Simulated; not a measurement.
Predict the output of the script below (unnamed code through its Python package).

The script, `bend.py`:
```python
from dataclasses import dataclass
import warnings

import dft as az
from ase import Atoms


@dataclass
class RunConfig:
    basis: str = 'def2-SVP'
    functional: str = 'PBE0'
    force_tol: float = 0.02


settings = RunConfig()


def main() -> None:
    warnings.simplefilter('ignore', az.DeckWarning)

    atoms = Atoms(['C', 'Ge', 'S', 'Cl', 'H', 'H', 'H', 'H', 'H'], positions=[
        [-0.6473, 0.8348, -0.5144],
        [-0.132, -0.7316, 0.4058],
        [1.7251, -0.3145, 1.4894],
        [0.2786, -2.3026, -1.0342],
        [-0.8629, 1.6855, 0.1918],
        [-1.6374, 0.691, -1.0772],
        [0.1194, 1.1898, -1.2394],
        [-1.1899, -1.1425, 1.403],
        [2.435, 0.0438, 0.3581],
    ])

    first = az.Crystal.molecule_from_ase(atoms).calculation()
    first = first.basis(gaussian=settings.basis)
    first = first.functional(settings.functional)
    first = first.accuracy('medium').scf(lower_state_search='standard')
    first = first.relax(force_tolerance=settings.force_tol, max_steps=80)
    atoms.positions = first.run().report['positions_ang']

    rows = []
    for angle in [90, 100, 110, 120, 135, 150, 165, 179]:
        bent = atoms.copy()
        bent.set_angle(1, 2, 8, angle, indices=[8])
        base = az.Crystal.molecule_from_ase(bent).calculation()
        base = base.basis(gaussian=settings.basis)
        base = base.functional(settings.functional).accuracy('medium')
        base = base.scf(lower_state_search='standard')
        rows.append((angle, base.run().report['free_energy_ev']))
    floor = min(e for _, e in rows)
    for angle, e in rows:
        print(f'angle Ge1-S2-H8 = {angle:3d} deg   {1000 * (e - floor):9.1f} meV')


if __name__ == '__main__':
    main()
```

```console
$ python bend.py
angle Ge1-S2-H8 =  90 deg         0.0 meV
angle Ge1-S2-H8 = 100 deg         7.3 meV
angle Ge1-S2-H8 = 110 deg       115.8 meV
angle Ge1-S2-H8 = 120 deg       313.6 meV
angle Ge1-S2-H8 = 135 deg       741.9 meV
angle Ge1-S2-H8 = 150 deg      1251.7 meV
angle Ge1-S2-H8 = 165 deg      1705.9 meV
angle Ge1-S2-H8 = 179 deg      1916.1 meV
```

The settings weren't tested for convergence. The scan is rigid, and the energies are electronic, in a modest basis. The zero is the lowest point of the grid, which needn't be the minimum. Run time: 80 s on 1 thread of Arm Neoverse V1 (shared host), peak memory 0.33 GiB.

(Lines on the test bed's own set-up are left out of the output.)
